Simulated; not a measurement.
# LaHg2 (101): surface energy and levels, part 2 of 3

The task, for LaHg2: relax the bulk, then cut the (101) surface, relax it and get its surface energy and levels.

DFT PBEsol, scalar-relativistic, plane waves, PAW. Earlier steps stand in the parts before.

### Step 4. The relaxation

The input, input.yaml:

```yaml
crystal:
  lattice:
    - [5.0436646369, 0.0, 0.0]
    - [-2.5218323185, 4.3679417038, 0.0]
    - [0.0, 0.0, 3.3614485049]
  atoms:
    - { symbol: La, position: [0.0, 0.0, 0.0] }
    - { symbol: Hg, position: [0.3333333333, 0.6666666667, 0.5] }
    - { symbol: Hg, position: [0.6666666667, 0.3333333333, 0.5] }
basis:
  ecutwfc: 420
kpoints:
  mp_grid: { grid: [9, 9, 12] }
hamiltonian:
  xc: pbesol
scf:
  occupations: { method: gaussian, width: 0.1 }
output:
  forces: true
  stress: true
  eigenvalues: true
  write_density: true
  write_potential: true
  elf: true
  volumetric_format: npy
relax:
  adjacent_minimum: "off"
  f_tol: 0.005
  max_steps: 80
  cell: { stress_tol: 0.05 }
```

Command:

```console
dft run input.yaml --threads 4 --pin off --max-ram 10240MiB --backend cpu --events-out ev --progress --plain --runs-dir out
```

Standard output, cut to the lines that bear on the results:

```text
Warning: RAYON_NUM_THREADS=4 ignored (pool sized by the plan → 4); use --threads N
[...]
Pseudopotentials: kind: paw
Pseudopotential: La, paw, valence charge 11, recommended cutoff 420 eV (normal), La.paw
Pseudopotential: Hg, paw, valence charge 20, recommended cutoff 420 eV (normal), Hg.paw
Functional definition: PBEsol
[...]
Crystal: 3 atoms, lattice volume = 74.054 Å³
[...]
  cell:  # Å, volume = 75.3780 Å³
    - [5.003259170856405, 2.863634867929684e-11, 3.855247561012531e-34]
    - [-2.5016295854530024, 4.332949543664796, -1.661809001404067e-33]
    - [2.5694048044726122e-34, -1.1305381139679496e-33, 3.4770283414366103]
  atoms:
    - { symbol: La, position: [-1.839051038180825e-34, 9.798309161770933e-36, 0.0] }
    - { symbol: Hg, position: [0.33333333333333326, 0.6666666666666665, 0.49999999999999994] }
    - { symbol: Hg, position: [0.6666666666666665, 0.33333333333333326, 0.49999999999999994] }
```

Run time: 16 s. Hardware: 4 threads of Arm Neoverse V1, shared host; peak memory 0.49 GiB.

Step by step:

| step | E - E(step 1) (eV/cell) | largest force component (eV/Å) | pressure (GPa) | volume (Å³) |
| --- | --- | --- | --- | --- |
| 1 | 0.0000 | 0.0000 | 0.45 | 74.05 |
| 2 | -0.0089 | 0.0000 | -0.12 | 75.05 |
| 3 | -0.0111 | 0.0000 | 0.41 | 75.02 |
| 4 | -0.0117 | 0.0000 | -0.03 | 75.38 |
| 5 | -0.0119 | 0.0000 | -0.02 | 75.38 |

Step 1 is the start. Step 5 repeats the geometry before it on a plane-wave basis chosen anew for that cell, so its energy need not be comparable with the rows above.

|  | before | after | change |
| --- | --- | --- | --- |
| a (Å) | 5.044 | 5.003 | -0.8 % |
| b (Å) | 5.044 | 5.003 | -0.8 % |
| c (Å) | 3.361 | 3.477 | +3.4 % |
| volume (Å³/atom) | 24.68 | 25.13 | +1.8 % |
| shortest distance (Å) | 2.912 | 2.889 | -0.8 % |
| space group (0.01 Å) | P6/mmm | P6/mmm | same |

The run keeps the 24 symmetry operations of the start, so it could not have lowered the symmetry.

Density in a lattice plane of the grid's cell (edges 5.00 and 5.00 Å, at 0.500 of the third edge), which holds Hg.

Ten even steps from ' ' (0.11 e/Å³) to '@' (16.48 e/Å³):
```
                                                
                                                
                  ......                        
              ..::----::..                      
            ::==****++==::                      
          ::==##@@@@**--..                      
        ..--**@@@@%%++::                        
        ::==**####++::..                        
        ..--====--::..                          
        ....::....              ....::....      
                            ..::--====--..      
                          ..::++####**==::      
                          ::++%%@@@@**--..      
                        ..--**@@@@##==::        
                        ::==++****==::          
                        ..::----::..            
                          ......                
                                                
                                                
                                                
```
Columns run along the first of these edges and rows up along the second, over one cell in 24 and 20 even steps from the bottom left corner. Atoms in the plane (fractional): Hg at (0.33, 0.67), Hg at (0.67, 0.33).

ELF in the same plane.

Ten even steps from '0' (0.12) to '9' (0.76):
```
000012222222222232210000
000123332222222332110000
001233333444433332110000
112333445665543332211001
223334567766543332221112
222345679976532222223222
222346799865422223333332
222356787654222223333322
222355666542222233443322
222345554322222345554322
222334433222224566655322
222333332222245678765322
223333332222456899764322
222232222223567997654322
221112223334566776543332
110011223334556654433321
000001123333444433333210
000001123322222223332100
000001223222222222221000
000001222222222222210000
```
Columns run along the first of these edges and rows up along the second, over one cell in 24 and 20 even steps from the bottom left corner. Atoms in the plane (fractional): Hg at (0.33, 0.67), Hg at (0.67, 0.33).

Both are smooth fields of the valence electrons: close to the nuclei they are not physical.

### Step 5. Changing settings: xc lda, dispersion d3bjatm, hubbard.sites [{species: La, l: f, u_eff: 5.0}], hubbard.double_counting fll, ecutwfc left out

The input, input.yaml:

```yaml
crystal:
  lattice:
    - [5.0032591709, 0.0, 0.0]
    - [-2.5016295855, 4.3329495437, 0.0]
    - [0.0, 0.0, 3.4770283414]
  atoms:
    - { symbol: La, position: [0.0, 0.0, 0.0] }
    - { symbol: Hg, position: [0.3333333333, 0.6666666667, 0.5] }
    - { symbol: Hg, position: [0.6666666667, 0.3333333333, 0.5] }
kpoints:
  mp_grid: { grid: [9, 9, 12] }
hamiltonian:
  xc: lda
  dispersion: d3bjatm
  hubbard: { sites: [{ species: La, l: f, u_eff: 5.0 }], double_counting: fll }
scf:
  occupations: { method: gaussian, width: 0.1 }
output:
  forces: true
  eigenvalues: true
  stress: true
```

Command:

```console
dft run input.yaml --threads 4 --pin off --max-ram 10240MiB --backend cpu --events-out ev --progress --plain --runs-dir out
```

Standard output, cut to the lines that bear on the results:

```text
Warning: the engine holds no damping parameters fitted to this dispersion correction and functional, so the run takes those fitted to pbe (hamiltonian.dispersion, under Limitations)
Warning: RAYON_NUM_THREADS=4 ignored (pool sized by the plan → 4); use --threads N
La: projections on atomic orbitals take those of the free atom [Kr 4d10] 4f0 5s2 5p6 5d1 6s2, of charge +0.00 (hamiltonian.pseudopotentials.projection_atoms); the dataset's partial waves leave at most 1.9e-5 of an orbital's norm unspanned inside its sphere
[...]
E sigma→0 (E₀):  -33123.837244 eV
Entropy (-TS):   -0.010393 eV (-3.464 meV/atom)
Fermi energy:    15.098986 eV
[...]
--- Forces (eV/Å), atoms counted from 1 ---
  atom   1  La     0.00000000     0.00000000     0.00000000
  atom   2  Hg    -0.00000000     0.00000000     0.00000000
  atom   3  Hg     0.00000000     0.00000000     0.00000000
[...]
--- Stress (GPa, compression-positive) ---
       -4.190698      -0.000000       0.000000
       -0.000000      -4.190698       0.000000
        0.000000       0.000000      -3.544926
  P = ⅓ Tr σ = -3.9754 GPa (-39.754 kbar)
--- Band table (eV; the first three rows and the last of 84) ---
[...]
Occupation matrices written to <dir>
```

Wall time 4.7 s (4 threads of Arm Neoverse V1, shared host); peak memory 0.6 GiB.

```
    run     ending   energy change  pressure (GPa)  gap (eV)  force (eV/Å)  cycles   time
 step 4  converged               -             0.0      0.00          0.00       -   16 s
variant  converged  not comparable            -4.0      0.00          0.00       9  4.7 s
```

A change of functional puts the total energy on another scale; the pressure goes from 0.0 to -4.0 GPa. The dispersion term and Hubbard U changed too.

### Step 6. The bulk in the cell of the plane

The input, input.yaml:

```yaml
crystal:
  lattice:
    - [5.0032591709, 0.0, 0.0]
    - [-2.5016295854, 5.5555537829, 0.0]
    - [2.5016295854, 3.3794023929, 2.711842771]
  atoms:
    - { symbol: La, position: [0.0, 0.0, 0.0] }
    - { symbol: Hg, position: [0.8333333333, 0.5, 0.8333333333] }
    - { symbol: Hg, position: [0.1666666667, 0.5, 0.1666666667] }
basis:
  ecutwfc: 420
kpoints:
  mp_grid: { grid: [8, 6, 13] }
hamiltonian:
  xc: pbesol
scf:
  occupations: { method: gaussian, width: 0.1 }
output:
  forces: true
  stress: true
  eigenvalues: true
```

Command:

```console
dft run input.yaml --threads 4 --pin off --max-ram 10240MiB --backend cpu --events-out ev --progress --plain --runs-dir out
```

Standard output, cut to the lines that bear on the results:

```text
[...]
SCF converged after 6 iterations
Free energy (F): -33499.078068 eV
[...]
E sigma→0 (E₀):  -33499.072709 eV
Entropy (-TS):   -0.010718 eV (-3.573 meV/atom)
Fermi energy:    15.175218 eV
[...]
--- Forces (eV/Å), atoms counted from 1 ---
  atom   1  La     0.00000000     0.00000000     0.00000000
  atom   2  Hg     0.00181006     0.00734194     0.00488808
  atom   3  Hg    -0.00181006    -0.00734194    -0.00488808
[...]
--- Stress (GPa, compression-positive) ---
       -0.102258      -0.048952       0.003544
       -0.048952      -0.022116      -0.084052
        0.003545      -0.084052       0.057153
  P = ⅓ Tr σ = -0.0224 GPa (-0.224 kbar)
--- Band table (eV; the first three rows and the last of 314) ---
[...]
```

Wall time 9.4 s (4 threads of Arm Neoverse V1, shared host); peak memory 0.79 GiB.

### Step 7. The same system, input altered

input.yaml, as its differences from that of step 6:

```diff
@@ -17,5 +17,7 @@
   occupations: { method: gaussian, width: 0.1 }
+  max_iter: 60
 output:
   forces: true
+  eigenvalues: true
   stress: true
-  eigenvalues: true
+total_charge: 0.5
```

Command:

```console
dft run input.yaml --threads 4 --pin off --max-ram 10240MiB --backend cpu --events-out ev --progress --plain --runs-dir out
```

Standard output, cut to the lines that bear on the results:

```text
Warning: crystal.symmetry: narrowed to the stabiliser of the k-point mesh — unitary ops 24 → 2; excluded 22 operations that carry a point of the 8×6×13 mesh (shift [0, 0, 0]) off the mesh (the run samples exactly the mesh kpoints.mp_grid names, as under crystal.symmetry.detect: false, and [...]
Warning: RAYON_NUM_THREADS=4 ignored (pool sized by the plan → 4); use --threads N
[...]
[... 3 set-up lines as earlier in the session ...]
[...]
SCF converged after 8 iterations
Free energy (F): -33506.622571 eV
[...]
E sigma→0 (E₀):  -33506.617616 eV
Entropy (-TS):   -0.009909 eV (-3.303 meV/atom)
Fermi energy:    15.001815 eV
[...]
--- Forces (eV/Å), atoms counted from 1 ---
  atom   1  La     0.00000000     0.00000000     0.00000000
  atom   2  Hg    -0.00145447     0.00164154     0.00436293
  atom   3  Hg     0.00145447    -0.00164154    -0.00436293
[...]
--- Stress (GPa, compression-positive) ---
        2.511104      -0.025593       0.041440
       -0.025593       3.010661      -0.735034
        0.041440      -0.735034       3.258644
  P = ⅓ Tr σ = 2.9268 GPa (29.268 kbar)
--- Band table (eV; the first three rows and the last of 314) ---
[...]
```

It took 11 s on 4 threads of Arm Neoverse V1, shared host; peak memory 0.78 GiB.

### Step 8. A look at that input

The run converged and reported no error, with warnings (symmetry narrowed by mesh). Its log warns: «crystal.symmetry: narrowed to the stabiliser of the k-point mesh — unitary ops 24 → 2; excluded 22 operations that carry a point of the 8×6×13 mesh (shift [0, 0 ...»

The suspect setting: total_charge is 0.5. With this charge the calculation describes a differently charged system.

The way back: delete total_charge (the default then holds).

```
    run     ending   energy change  pressure (GPa)  gap (eV)  force (eV/Å)  cycles   time
 step 6  converged               -             0.0      0.00          0.01       6  9.4 s
altered  converged  not comparable             2.9      0.00          0.00       8   11 s
```

After a change of charge the difference of the totals has no physical meaning; the pressure goes from 0.0 to 2.9 GPa. A charged periodic cell is neutralised by a uniform background, so its energy and pressure also depend on the cell's size.

Bulk reference and slab share their plane, in-plane mesh and smearing. Its energy with the smearing taken to zero: -11166.3576 eV/atom.

### Step 9. The (101) slab

Planes are indexed in the bulk's conventional cell (P6/mmm (No. 191)), a = 5.003 Å, b = 5.003 Å, c = 3.477 Å, α = 90.00°, β = 90.00°, γ = 120.00°.

Cut from the relaxed bulk: a (101) slab, 9.0 Å thick as cut, with 15 Å of vacuum; its outer planes are Hg (top) and Hg (bottom).

The slab as cut. Its planes from the bottom up:

```
plane  atoms per cell  height over the lowest (Å)
    1              Hg                        0.00
    2              La                        0.45
    3              Hg                        0.90
    4              Hg                        2.71
    5              La                        3.16
    6              Hg                        3.62
    7              Hg                        5.42
    8              La                        5.88
    9              Hg                        6.33
   10              Hg                        8.14
   11              La                        8.59
   12              Hg                        9.04
```

### Step 10. The slab as cut, atoms at the bulk's places

The cell repeats along c, and a dipole correction in the vacuum removes the field between the copies.

The input, input.yaml:

```yaml
crystal:
  lattice:
    - [5.0032591709, 0.0, 0.0]
    - [-2.5016295854, 5.5555537829, 0.0]
    - [0.0, 0.0, 24.0394759035]
  atoms:
    - { symbol: Hg, position: [0.5034552603, 0.0069105207, 0.3119868349] }
    - { symbol: La, position: [0.8041463124, 0.6082926248, 0.3307881514] }
    - { symbol: Hg, position: [0.1048373645, 0.2096747289, 0.3495894679] }
    - { symbol: Hg, position: [0.3076015727, 0.6152031455, 0.424794734] }
    - { symbol: La, position: [0.6082926248, 0.2165852496, 0.4435960505] }
    - { symbol: Hg, position: [0.9089836769, 0.8179673538, 0.462397367] }
    - { symbol: Hg, position: [0.1117478852, 0.2234957703, 0.537602633] }
    - { symbol: La, position: [0.4124389372, 0.8248778744, 0.5564039495] }
    - { symbol: Hg, position: [0.7131299893, 0.4262599786, 0.575205266] }
    - { symbol: Hg, position: [0.9158941976, 0.8317883951, 0.6504105321] }
    - { symbol: La, position: [0.2165852496, 0.4331704993, 0.6692118486] }
    - { symbol: Hg, position: [0.5172763017, 0.0345526034, 0.6880131651] }
basis:
  ecutwfc: 420
kpoints:
  mp_grid: { grid: [8, 6, 1] }
hamiltonian:
  xc: pbesol
scf:
  occupations: { method: gaussian, width: 0.1 }
output:
  forces: true
  eigenvalues: true
  write_density: true
  write_potential: true
  elf: true
  volumetric_format: npy
efield:
  axis: 3
  dipole_correction: true
  ramp_width: 0.04
```

Command:

```console
dft run input.yaml --threads 4 --pin off --max-ram 10240MiB --backend cpu --events-out ev --progress --plain --runs-dir out
```

Standard output, cut to the lines that bear on the results:

```text
Warning: crystal.symmetry: narrowed to the stabiliser of the k-point mesh — unitary ops 2 → 1; excluded 1 operation that carries a point of the 8×6×1 mesh (shift [0, 0, 0]) off the mesh (the run samples exactly the mesh kpoints.mp_grid names, as under crystal.symmetry.detect: false, and [...]
Warning: RAYON_NUM_THREADS=4 ignored (pool sized by the plan → 4); use --threads N
[...]
[... 4 set-up lines as earlier in the session ...]
[...]
Crystal: 12 atoms, lattice volume = 668.198 Å³
[...]
WARN: The output density's exchange-correlation potential varies sharply where the density is thin. Do not read a vacuum level from v_tot or v_xc, or from such a field of the output density. On a cell that repeats whose density bears no net charge and no dipole along the vacuum's axis use [...]
Fermi energy:    4.984986 eV
Dipole field:    D = -0.000000 V/Å  (p = -0.000001 e·Å, saw-weighted, corrected)
Work function:   Φ+ = 3.5090 eV   Φ− = 3.5090 eV
Levels:          The Fermi level and band energies are counted from a zero that moves with the ramp; work functions are not
[...]
--- Forces (eV/Å), atoms counted from 1 ---
  atom   1  Hg     0.00156182    -0.44998542     0.14417653
  atom   2  La     0.00402377     0.57404207     0.11571325
  atom   3  Hg    -0.00167632    -0.12232260    -0.06791006
  atom   4  Hg     0.00232288     0.05586921    -0.05893745
  atom   5  La    -0.00194731    -0.03678019     0.05606935
  atom   6  Hg    -0.00039853    -0.04480704    -0.13070580
  atom   7  Hg     0.00039744     0.04480689     0.13070625
  atom   8  La     0.00194628     0.03677947    -0.05606812
[...]
--- Band table (eV; the first three rows and the last of 26) ---
[...]
```

Run time: 1.9 min. Hardware: 4 threads of Arm Neoverse V1, shared host; peak memory 2.7 GiB.

Read from this run: work function 3.51 eV.

Axes a, b and c in the maps are those of this run's conventional cell (a, b, c = 11.111, 5.003, 24.039 Å).

Density in a lattice plane of the grid's cell (edges 11.11 and 24.04 Å, at 0.000 of the third edge), which holds Hg and La.

Ten even steps from ' ' (0.00 e/Å³) to '@' (16.50 e/Å³):
```
                        
                        
                        
                        
                        
            ##..        
      ..              @@
                ..::    
  ++::          ..::    
                        
        ::            ##
        ::              
  %%::              ..  
            ##          
                        
                        
                        
                        
                        
                        
```
Columns run along the first of these edges and rows up along the second, over one cell in 12 and 20 even steps from the bottom left corner. Atoms in the plane (fractional): Hg at (0.50, 0.31), La at (0.80, 0.33), Hg at (0.10, 0.35), Hg at (0.31, 0.42), La at (0.61, 0.44), Hg at (0.91, 0.46), Hg at (0.11, 0.54), La at (0.41, 0.56), Hg at (0.71, 0.58), Hg at (0.92, 0.65), La at (0.22, 0.67), Hg at (0.52, 0.69).

ELF in the same plane.

Values, 12 rows by 6 columns:
```
0.00 0.00 0.00 0.00 0.00 0.00
0.00 0.00 0.00 0.01 0.01 0.00
0.08 0.02 0.05 0.30 0.35 0.11
0.37 0.68 0.30 0.52 0.26 0.37
0.19 0.34 0.64 0.55 0.52 0.26
0.26 0.33 0.10 0.15 0.11 0.28
0.23 0.23 0.60 0.19 0.79 0.34
0.35 0.45 0.25 0.53 0.15 0.26
0.07 0.12 0.31 0.30 0.10 0.02
0.00 0.00 0.01 0.02 0.00 0.00
0.00 0.00 0.00 0.00 0.00 0.00
0.00 0.00 0.00 0.00 0.00 0.00
```
Columns run along the first of these edges and rows up along the second, over one cell in 6 and 12 even steps from the bottom left corner. Atoms in the plane (fractional): Hg at (0.50, 0.31), La at (0.80, 0.33), Hg at (0.10, 0.35), Hg at (0.31, 0.42), La at (0.61, 0.44), Hg at (0.91, 0.46), Hg at (0.11, 0.54), La at (0.41, 0.56), Hg at (0.71, 0.58), Hg at (0.92, 0.65), La at (0.22, 0.67), Hg at (0.52, 0.69).

Both are smooth fields of the valence electrons: close to the nuclei they are not physical.

(Continued in part 3 of 3.)
